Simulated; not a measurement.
# NaIrOs3: one candidate of a structure search, part 2 of 2

The task: take a trial cell of NaIrOs3 to zero force and stress.

DFT PBE, scalar-relativistic, plane waves, PAW.

### 5 Final relaxation

The end of the coarse run is made exact in the group found at a tolerance of 0.06 Å and reduced to its primitive cell.

The input, input.yaml:

```yaml
crystal:
  lattice:
    - [4.3243140542, 0.0, 0.0]
    - [0.0, 4.3243140542, 0.0]
    - [0.0, 0.0, 4.3243140542]
  atoms:
    - { symbol: Na, position: [0.5, 0.5, 0.5] }
    - { symbol: Os, position: [0.5, 0.5, 0.0] }
    - { symbol: Os, position: [0.0, 0.5, 0.5] }
    - { symbol: Os, position: [0.5, 0.0, 0.5] }
    - { symbol: Ir, position: [0.0, 0.0, 0.0] }
basis:
  ecutwfc: 420
kpoints:
  mp_grid: { grid: [10, 10, 10] }
hamiltonian:
  xc: pbe
scf:
  occupations: { method: gaussian, width: 0.1 }
output:
  forces: true
  stress: true
  eigenvalues: true
  write_density: true
  write_potential: true
  elf: true
  volumetric_format: npy
relax:
  adjacent_minimum: "off"
  f_tol: 0.01
  max_steps: 80
  cell: { stress_tol: 0.05 }
```

Run with:

```sh
dft run input.yaml --threads 1 --pin off --max-ram 2048MiB --backend cpu --events-out ev --progress --plain --runs-dir out
```

The log of the run:

```text
Warning: RAYON_NUM_THREADS=1 ignored (pool sized by the plan → 1); use --threads N
Engine: dft, aarch64-unknown-linux-gnu
Pseudopotentials: kind: paw
Pseudopotential: Na, paw, valence charge 9, recommended cutoff 420 eV (normal), Na.paw
Pseudopotential: Os, paw, valence charge 16, recommended cutoff 420 eV (normal), Os.paw
Pseudopotential: Ir, paw, valence charge 17, recommended cutoff 420 eV (normal), Ir.paw
Functional definition: PBE
  parameter kappa = 0.804
  parameter beta = 0.06672455060314922
  exchange = pbe_x(kappa = kappa, mu = beta*pi^2/3)
  correlation = pbe_c(beta = beta)
Crystal: 5 atoms, lattice volume = 80.863 Å³
Basis set: ecut = 420 eV, 1575 PW (Γ), exchange–correlation on 60×60×60 points (8 copies of the dense FFT grid, shifted against one another)
Bands: 45, of which v1, the nominal top of the filled ones, is band 37 counted from 1 (36 counted from 0)
Symmetry: 48 space group operations
Space group: Pm-3m (ITA 221), of the structure as read, at distance tolerance 4.3e-5 Å
k-points: 56 of 1000
Non-local potential: Na, projectors of the file, l = 0: 3, l = 1: 2, l = 2: 1
Non-local potential: Os, projectors of the file, l = 0: 3, l = 1: 2, l = 2: 2, l = 3: 1
Non-local potential: Ir, projectors of the file, l = 0: 3, l = 1: 2, l = 2: 2, l = 3: 1
PAW form: soft (Blöchl's): semilocal exchange-correlation on the pseudo side does not see the compensation charge
PAW one-centre angular grid: Na, 110 points (default); XC on 64 Gauss nodes
PAW one-centre angular grid: Os, 590 points (default); XC on 64 Gauss nodes
PAW one-centre angular grid: Ir, 590 points (default); XC on 64 Gauss nodes
Initial density: superposition of atomic densities (neutral atoms: chi_scale 0, normalization atom), corrected by the library's trained network
Initial wavefunctions: pseudopotential atomic-orbital guess
Functional: x = pbe(κ = 0.804, μ = 0.2195149727645171), c = pbe(β = 0.06672455060314922)
SCF iter   1: F=—  HF=-47560.349325 eV  |F-HF|=—  |Δ(HF+E_count)|=         —  Δρ=3.46e-2  dr2=4.69e-1  ethr=1.77e-3  ⟨swp⟩=5.6  Hψ=8340  notcnv=0
preconditioner: auto → Kerker (q_TF=auto, 2.688 Å⁻¹)  [metal: Δε(μ)=0.014 eV  Ē_g=8.046 eV  σ=0.100 eV  W_gap=0.08  n_scr=26 (ndim 8)  ℏωp=26.1 eV  f_vac=0.000  D(μ)=5.38/eV (n_scr^D=56)]
SCF iter   2: F=—  HF=-47560.259413 eV  |F-HF|=—  |Δ(HF+E_count)|=   8.99e-2  Δρ=1.70e-2  dr2=1.32e-1  ethr=6.34e-4  ⟨swp⟩=1.1  Hψ=2976  notcnv=0  defer=12
SCF iter   3: F=—  HF=-47560.228745 eV  |F-HF|=—  |Δ(HF+E_count)|=   3.07e-2  Δρ=2.41e-3  dr2=4.89e-3  ethr=1.79e-4  ⟨swp⟩=1.6  Hψ=2599  notcnv=0  defer=12
SCF iter   4: F=—  HF=-47560.227519 eV  |F-HF|=—  |Δ(HF+E_count)|=   1.23e-3  Δρ=7.57e-4  dr2=4.27e-4  ethr=6.60e-6  ⟨swp⟩=2.0  Hψ=3477  notcnv=0  defer=12
SCF iter   5: F=—  HF=-47560.227378 eV  |F-HF|=—  |Δ(HF+E_count)|=   1.41e-4  Δρ=1.96e-4  dr2=3.06e-5  ethr=5.77e-7  ⟨swp⟩=2.0  Hψ=4000  notcnv=0  defer=12
SCF iter   6: F=—  HF=-47560.226500 eV  |F-HF|=—  |Δ(HF+E_count)|=   8.78e-4  Δρ=7.12e-5  dr2=1.48e-6  ethr=4.14e-8  ⟨swp⟩=2.0  Hψ=4268  notcnv=0  defer=12
SCF iter   7: F=-47560.226500 eV  HF=-47560.226500 eV  |F-HF|=2.14e-8  |Δ(HF+E_count)|=   1.48e-7  Δρ=9.68e-6  dr2=7.86e-8  ethr=1.35e-10  ⟨swp⟩=10.6  Hψ=16380  notcnv=0
SCF 1 converged in 7 iterations: F = -47560.226500 eV  dr2 = 7.86e-8
relax step   1: F+E_penalty+E_count = -47560.22649999 eV  Δ(F+E_penalty+E_count) = +0.000e0 eV  max|allowed force component| = 5.385e-29 eV/Å  Δτ_max = 0.0000 Å  P = +0.565 GPa  Ω = 80.863 Å³  (7 SCF iters, dr2 threshold 1.00e-7 eV, accepted)
Crystal: 5 atoms, lattice volume = 81.166 Å³
Initial density: handed on by an earlier stage of this run
Initial wavefunctions: those handed on with the density
iter 1 solved again at ethr=1.65e-6 eV; its pass at ethr=3.10e-3 eV (dr2=1.22e-3 eV) is discarded
SCF iter   1: F=—  HF=-47560.227822 eV  |F-HF|=—  |Δ(HF+E_count)|=         —  Δρ=7.82e-4  dr2=1.23e-3  ethr=1.65e-6  ⟨swp⟩=1.1  Hψ=7755  notcnv=0
preconditioner: auto → Kerker (q_TF=auto, 2.687 Å⁻¹)  [metal: Δε(μ)=0.009 eV  Ē_g=7.888 eV  σ=0.100 eV  W_gap=0.05  n_scr=26 (ndim 8)  ℏωp=26.1 eV  f_vac=0.000  D(μ)=5.03/eV (n_scr^D=56)]
SCF iter   2: F=—  HF=-47560.227757 eV  |F-HF|=—  |Δ(HF+E_count)|=   6.46e-5  Δρ=4.00e-4  dr2=3.56e-4  ethr=1.65e-6  ⟨swp⟩=1.0  Hψ=2520  notcnv=0
SCF iter   3: F=—  HF=-47560.226852 eV  |F-HF|=—  |Δ(HF+E_count)|=   9.05e-4  Δρ=5.66e-5  dr2=4.43e-6  ethr=4.80e-7  ⟨swp⟩=1.0  Hψ=2520  notcnv=0
iter 4 did not close the SCF: its close was put off for the readings that it lacked (scf_convergence_deferred on its scf_iter line)
SCF iter   4: F=-47560.226852 eV  HF=-47560.226852 eV  |F-HF|=1.79e-7  |Δ(HF+E_count)|=   4.19e-7  Δρ=1.76e-5  dr2=2.20e-7  ethr=5.99e-9  ⟨swp⟩=2.1  Hψ=4057  notcnv=0
iter 5 did not close the SCF: its close was put off for the readings that it lacked (scf_convergence_deferred on its scf_iter line)
SCF iter   5: F=-47560.226852 eV  HF=-47560.226852 eV  |F-HF|=8.93e-9  |Δ(HF+E_count)|=   7.93e-8  Δρ=5.67e-6  dr2=2.43e-8  ethr=2.98e-10  ⟨swp⟩=2.0  Hψ=3692  notcnv=0
SCF iter   6: F=-47560.226852 eV  HF=-47560.226852 eV  |F-HF|=1.17e-9  |Δ(HF+E_count)|=   3.43e-9  Δρ=1.42e-6  dr2=2.12e-9  ethr=3.29e-11  ⟨swp⟩=5.2  Hψ=13184  notcnv=0
SCF 2 converged in 6 iterations: F = -47560.226852 eV  dr2 = 2.12e-9
relax step   2: F+E_penalty+E_count = -47560.22685172 eV  Δ(F+E_penalty+E_count) = -3.517e-4 eV  max|allowed force component| = 2.619e-29 eV/Å  Δτ_max = 0.0000 Å  P = -0.087 GPa  Ω = 81.166 Å³  energy of the carried Pulay correction = -9.872e-5 eV  (6 SCF iters, dr2 threshold 5.00e-7 eV, accepted)
Crystal: 5 atoms, lattice volume = 81.126 Å³
iter 1 solved again at ethr=3.26e-8 eV; its pass at ethr=3.10e-3 eV (dr2=2.41e-5 eV) is discarded
SCF iter   1: F=—  HF=-47560.227749 eV  |F-HF|=—  |Δ(HF+E_count)|=         —  Δρ=1.13e-4  dr2=2.41e-5  ethr=3.26e-8  ⟨swp⟩=1.0  Hψ=7543  notcnv=0
preconditioner: auto → Kerker (q_TF=auto, 2.687 Å⁻¹)  [metal: Δε(μ)=0.012 eV  Ē_g=7.892 eV  σ=0.100 eV  W_gap=0.07  n_scr=26 (ndim 8)  ℏωp=26.1 eV  f_vac=0.000  D(μ)=5.01/eV (n_scr^D=56)]
SCF iter   2: F=—  HF=-47560.226878 eV  |F-HF|=—  |Δ(HF+E_count)|=   8.72e-4  Δρ=5.18e-5  dr2=5.98e-6  ethr=3.26e-8  ⟨swp⟩=2.0  Hψ=4318  notcnv=0
SCF iter   3: F=—  HF=-47560.226876 eV  |F-HF|=—  |Δ(HF+E_count)|=   1.97e-6  Δρ=1.14e-5  dr2=2.41e-7  ethr=8.09e-9  ⟨swp⟩=1.0  Hψ=2520  notcnv=0
SCF iter   4: F=—  HF=-47560.226876 eV  |F-HF|=—  |Δ(HF+E_count)|=   3.09e-8  Δρ=3.97e-6  dr2=2.11e-8  ethr=3.26e-10  ⟨swp⟩=1.1  Hψ=2525  notcnv=0
iter 5 did not close the SCF: its close was put off for the readings that it lacked (scf_convergence_deferred on its scf_iter line)
SCF iter   5: F=-47560.226876 eV  HF=-47560.226876 eV  |F-HF|=3.86e-10  |Δ(HF+E_count)|=   3.43e-9  Δρ=1.13e-6  dr2=8.11e-10  ethr=2.85e-11  ⟨swp⟩=2.2  Hψ=3481  notcnv=0
SCF iter   6: F=-47560.226876 eV  HF=-47560.226876 eV  |F-HF|=2.18e-11  |Δ(HF+E_count)|=  1.82e-10  Δρ=4.25e-7  dr2=1.08e-10  ethr=1.10e-12  ⟨swp⟩=4.3  Hψ=12018  notcnv=0
SCF 3 converged in 6 iterations: F = -47560.226876 eV  dr2 = 1.08e-10
relax step   3: F+E_penalty+E_count = -47560.22687584 eV  Δ(F+E_penalty+E_count) = -2.413e-5 eV  max|allowed force component| = 1.320e-29 eV/Å  Δτ_max = 0.0000 Å  P = -0.001 GPa  Ω = 81.126 Å³  energy of the carried Pulay correction = -8.558e-5 eV  (6 SCF iters, dr2 threshold 1.88e-8 eV, accepted)
Initial wavefunctions: pseudopotential atomic-orbital guess (no wavefunctions were taken with the density)
iter 1 solved again at ethr=1.50e-7 eV; its pass at ethr=3.10e-3 eV (dr2=1.11e-4 eV) is discarded
SCF iter   1: F=—  HF=-47560.227752 eV  |F-HF|=—  |Δ(HF+E_count)|=         —  Δρ=1.71e-4  dr2=5.53e-7  ethr=1.50e-7  ⟨swp⟩=3.0  Hψ=13849  notcnv=0
SCF iter   2: F=—  HF=-47560.226932 eV  |F-HF|=—  |Δ(HF+E_count)|=   8.19e-4  Δρ=8.68e-5  dr2=1.45e-7  ethr=7.47e-10  ⟨swp⟩=2.7  Hψ=4469  notcnv=0
SCF iter   3: F=—  HF=-47560.226949 eV  |F-HF|=—  |Δ(HF+E_count)|=   1.66e-5  Δρ=1.89e-5  dr2=7.48e-9  ethr=1.95e-10  ⟨swp⟩=2.0  Hψ=3416  notcnv=0
SCF iter   4: F=—  HF=-47560.226950 eV  |F-HF|=—  |Δ(HF+E_count)|=   8.28e-7  Δρ=1.24e-6  dr2=4.79e-10  ethr=1.01e-11  ⟨swp⟩=2.0  Hψ=3505  notcnv=0
SCF iter   5: F=—  HF=-47560.226950 eV  |F-HF|=—  |Δ(HF+E_count)|=  4.80e-10  Δρ=5.35e-7  dr2=9.20e-11  ethr=1.00e-12  ⟨swp⟩=1.0  Hψ=2520  notcnv=0
SCF iter   6: F=-47560.226950 eV  HF=-47560.226950 eV  |F-HF|=7.28e-12  |Δ(HF+E_count)|=  2.91e-11  Δρ=1.86e-7  dr2=1.01e-11  ethr=1.00e-12  ⟨swp⟩=5.1  Hψ=9886  notcnv=0
SCF 4 converged in 6 iterations: F = -47560.226950 eV  dr2 = 1.01e-11
relax step   4: F+E_penalty+E_count = -47560.22694983 eV  Δ(F+E_penalty+E_count) = -7.398e-5 eV  max|allowed force component| = 3.424e-29 eV/Å  Δτ_max = 0.0000 Å  P = -0.001 GPa  Ω = 81.126 Å³  stress off target by 1.38e-3 GPa  SCF on the basis re-selected at this cell (its energy is not comparable with the rows above)  (6 SCF iters)
basis re-selected at this cell: Δ(F+E_penalty+E_count) = -7.398e-5 eV, ΔP = -0.001 GPa vs the last step (what re-selecting the basis moved, of the pressure what is left beyond the Pulay correction that the steps carried, after the strain that the cell walked since its last selection, with what the two solves' SCF thresholds leave and, on support functions, any second-order correction that the steps lacked; it is no measure of the basis error at this ecutwfc). This SCF's stress stands 1.38e-3 GPa from its target on what of the cell is left free (relax.cell.stress_tol is 5.00e-2 GPa) and its largest allowed force component is 3.42e-29 eV/Å (relax.f_tol is 1.00e-2 eV/Å): within both
SCF converged after 6 iterations
Free energy (F): -47560.226950 eV
Harris-Foulkes:  -47560.226950 eV  (|F-HF|=7.28e-12)
Internal energy: -47560.201886 eV  (E = F + TS)
E sigma→0 (E₀):  -47560.214418 eV
Entropy (-TS):   -0.025064 eV (-5.013 meV/atom)
Fermi energy:    17.952764 eV
--- Per-component energies (eV) ---
  E_band       = -812.491104
  E_kinetic    = 2428.330576
  E_local      = -5800.620795  (includes V_loc(G=0)·N_el)
  E_nonlocal   = 186.451785
  E_hartree    = 2230.431165
  E_xc         = -1098.830980
  E_vxc        = -1191.023467  (∫ρ·V_xc dr)
  E_paw        = -36520.635239  (= ΣΔE_a)
  E_vpaw       = -896.491188  (= ΣTr[D̂ρ^β])
  E_aug_tail   = -0.000214  (compensation charges beyond the density's cutoff)
  E_ewald      = -8985.328185
  E_smearing   = -0.025064  (= −TS)
  E_closure    = 0.000000  (closes the sum)
  Σ components = -47560.226950   (vs F -47560.226950, Δ=0.00e0)
--- Forces (eV/Å), atoms counted from 1 ---
  atom   1  Na     0.00000000     0.00000000    -0.00000000
  atom   2  Os    -0.00000000     0.00000000     0.00000000
  atom   3  Os     0.00000000    -0.00000000    -0.00000000
  atom   4  Os     0.00000000     0.00000000     0.00000000
  atom   5  Ir     0.00000000    -0.00000000    -0.00000000
  max |Σ_I F_I| component: 1.96e-29 eV/Å
--- Stress (GPa, compression-positive) ---
       -0.001381      -0.000000      -0.000000
       -0.000000      -0.001381       0.000000
       -0.000000       0.000000      -0.001381
  P = ⅓ Tr σ = -0.0014 GPa (-0.014 kbar)
--- Band table (eV; the first three rows and the last of 56) ---
  k-point 0: bands = ["-74.1032", "-67.8499", "-67.8315", "-67.8315", "-34.2345", "-30.8982", "-30.8982", "-30.8982", "-27.4278", "-27.4278", "-27.4278", "-27.2546", "-27.2546", "-27.2546", "-27.2025", "-27.2025", "-27.2025", "-6.1699", "-6.1699", "-6.1699", "10.0168", "13.2958", "13.2958", "13.3905", "13.3905", "13.3905", "14.0330", "15.7456", "15.7456", "15.7456", "17.2315", "17.2315", "18.3829", "18.3829", "19.1476", "19.1476", "19.1476", "19.2662", "19.4473", "19.4473", "19.4473", "19.6410", "19.6410", "19.6410", "24.3164"]
  k-point 1: bands = ["-74.1032", "-67.8495", "-67.8319", "-67.8315", "-34.2381", "-30.8981", "-30.8981", "-30.8981", "-27.4251", "-27.4251", "-27.4173", "-27.2554", "-27.2554", "-27.2548", "-27.2046", "-27.2045", "-27.2045", "-6.1946", "-6.1710", "-6.1710", "10.1264", "13.3352", "13.3742", "13.4348", "13.4606", "13.4606", "14.0935", "15.6742", "15.8011", "15.8011", "17.1963", "17.2584", "18.3001", "18.3409", "18.4105", "18.4105", "19.1004", "19.1465", "19.1614", "19.1614", "19.1672", "19.4475", "20.5794", "20.5794", "24.1128"]
  k-point 2: bands = ["-74.1032", "-67.8483", "-67.8331", "-67.8315", "-34.2474", "-30.8980", "-30.8979", "-30.8979", "-27.4178", "-27.4178", "-27.3889", "-27.2577", "-27.2577", "-27.2552", "-27.2114", "-27.2099", "-27.2099", "-6.2588", "-6.1737", "-6.1737", "10.4485", "13.4092", "13.5651", "13.5973", "13.6689", "13.6689", "14.2659", "15.4742", "15.9617", "15.9617", "17.0833", "17.3360", "17.4743", "17.4743", "17.9885", "18.1375", "18.2107", "18.7767", "18.7767", "18.8906", "19.1440", "19.4483", "21.6963", "21.6963", "23.6865"]
  k-point 55: bands = ["-74.1032", "-67.8376", "-67.8376", "-67.8376", "-34.3458", "-30.8996", "-30.8996", "-30.8996", "-27.3512", "-27.3512", "-27.3512", "-27.3016", "-27.2333", "-27.2333", "-27.1864", "-27.1864", "-27.1864", "-6.4495", "-6.4495", "-6.4495", "12.8589", "12.8589", "12.8589", "12.8790", "15.7850", "15.7850", "15.9423", "15.9423", "15.9423", "16.0998", "16.0998", "16.0998", "17.7747", "17.7747", "17.7747", "18.7513", "18.7513", "18.7513", "18.9391", "18.9391", "19.1481", "19.1481", "19.1481", "19.3834", "22.7778"]
--- Relaxed structure (3 steps of the walk, 3 accepted, 1 SCFs on fresh bases) ---
  F+E_penalty+E_count = -47560.22694983 eV   max|allowed force component| = 3.424e-29 eV/Å   (the final SCF, on the basis selected at the relaxed cell)
  cell:  # Å, volume = 81.1260 Å³
    - [4.3289912517503355, -6.419766481290787e-35, -6.419766481290786e-35]
    - [0.0, 4.3289912517503355, 0.0]
    - [-6.419766481290786e-35, 0.0, 4.3289912517503355]
  atoms:
    - { symbol: Na, position: [0.5, 0.5, 0.5] }
    - { symbol: Os, position: [0.5, 0.5, -3.131524387838417e-37] }
    - { symbol: Os, position: [-4.639295389374766e-37, 0.5, 0.5] }
    - { symbol: Os, position: [0.5, -2.6675948489188426e-37, 0.5] }
    - { symbol: Ir, position: [-2.3196476947474652e-36, 4.87126015879658e-37, 7.30689023839656e-37] }
```

Wall time 42 s (1 thread of Arm Neoverse V2, shared host); peak memory 0.45 GiB.

Step by step:

| step | E - E(step 1) (eV/cell) | largest force component (eV/Å) | pressure (GPa) | volume (Å³) |
| --- | --- | --- | --- | --- |
| 1 | 0.0000 | 0.0000 | 0.57 | 80.86 |
| 2 | -0.0004 | 0.0000 | -0.09 | 81.17 |
| 3 | -0.0004 | 0.0000 | 0.00 | 81.13 |
| 4 | -0.0004 | 0.0000 | 0.00 | 81.13 |

Step 1 is the start. Step 4 repeats the geometry before it on a plane-wave basis chosen anew for that cell, so its energy need not be comparable with the rows above.

|  | before | after | change |
| --- | --- | --- | --- |
| a (Å) | 4.324 | 4.329 | +0.1 % |
| b (Å) | 4.324 | 4.329 | +0.1 % |
| c (Å) | 4.324 | 4.329 | +0.1 % |
| volume (Å³/atom) | 16.17 | 16.23 | +0.3 % |
| shortest distance (Å) | 2.162 | 2.164 | +0.1 % |
| space group (0.01 Å) | Pm-3m | Pm-3m | same |

Forces and stress were held to the start's 48 operations: a distortion of lower symmetry was not tested.

Density in a lattice plane of the grid's cell (edges 4.33 and 4.33 Å, at 0.500 of the third edge), which holds Na and Os.

Ten even steps from ' ' (0.09 e/Å³) to '@' (20.91 e/Å³):
```
                ..::----------::..              
                  ..::::--::::..                
                    ..........                  
                                                
                                                
                                                
......                                      ....
--::::..            ..::--::..            ..::::
------::..        ..--**##**--..        ..::----
------::..        ..++%%@@%%++..        ..::----
------::..        ..--**##**--..        ..::----
--::::..            ..::--::..            ..::::
......                                      ....
                                                
                                                
                                                
                    ..........                  
                  ..::::--::::..                
                ..::----------::..              
                ..::----------::..              
```
Columns run along the first of these edges and rows up along the second, over one cell in 24 and 20 even steps from the bottom left corner. Atoms in the plane (fractional): Na at (0.50, 0.50), Os at (0.50, 1.00), Os at (1.00, 0.50).

ELF in the same plane.

Ten even steps from ' ' (0.11) to '@' (0.71):
```
      ....::::==##@@@@**++**@@@@##==::::....    
  ....::::::::--++%%@@@@@@@@@@%%++--::::::::....
....::::--------==**%%@@@@@@%%**==--------::::..
..::::::--====----==++**##**++==----====--::::::
--::::::--======--::::::::::::::--======--::::::
**++==------==--..              ..--==------==++
@@@@##++==--::..    ::--==--::    ..::--==++##@@
@@@@@@%%**==::    --**********--    ::==**%%@@@@
++**@@@@%%**::  ..++**==--==**++..  ::**%%@@@@**
::==%%@@@@**::  ::****::..::****::  ::**@@@@%%==
++**@@@@%%**::  ..++**==--==**++..  ::**%%@@@@**
@@@@@@%%**==::    --**********--    ::==**%%@@@@
@@@@##++==--::..    ::--==--::    ..::--==++##@@
**++==------==--..              ..--==------==++
--::::::--======--::::::::::::::--======--::::::
..::::::--====----==++**##**++==----====--::::::
....::::--------==**%%@@@@@@%%**==--------::::..
  ....::::::::--++%%@@@@@@@@@@%%++--::::::::....
      ....::::==##@@@@**++**@@@@##==::::....    
      ....::--++%%@@%%==::==%%@@%%++--::....    
```
Columns run along the first of these edges and rows up along the second, over one cell in 24 and 20 even steps from the bottom left corner. Atoms in the plane (fractional): Na at (0.50, 0.50), Os at (0.50, 1.00), Os at (1.00, 0.50).

Both are smooth fields of the valence electrons: close to the nuclei they are not physical.

### 6 Results

This closing draws on all 2 parts. Changes of volume or cell count from the first structure of part 1.

```
                              quantity                                                                      value
symmetry at the end (tolerance 0.05 Å)                                                space group Pm-3m (No. 221)
                     conventional cell  a = 4.329 Å, b = 4.329 Å, c = 4.329 Å, α = 90.00°, β = 90.00°, γ = 90.00°
                                volume                                                              16.23 Å³/atom
              energy over the elements                                                              +3.03 eV/atom
                       gap on the mesh                                                               none (metal)
```

What this shows: The space group Pm-3m (No. 221) is kept, and the volume per atom grows by 15.6 % from the first guess. With a positive formation energy it can't be a ground state. No finished test with a distortion of lower symmetry is shown, so the end may be a saddle point. Spin-orbit coupling is left out for Ir, Os. Other magnetic orders were not searched.
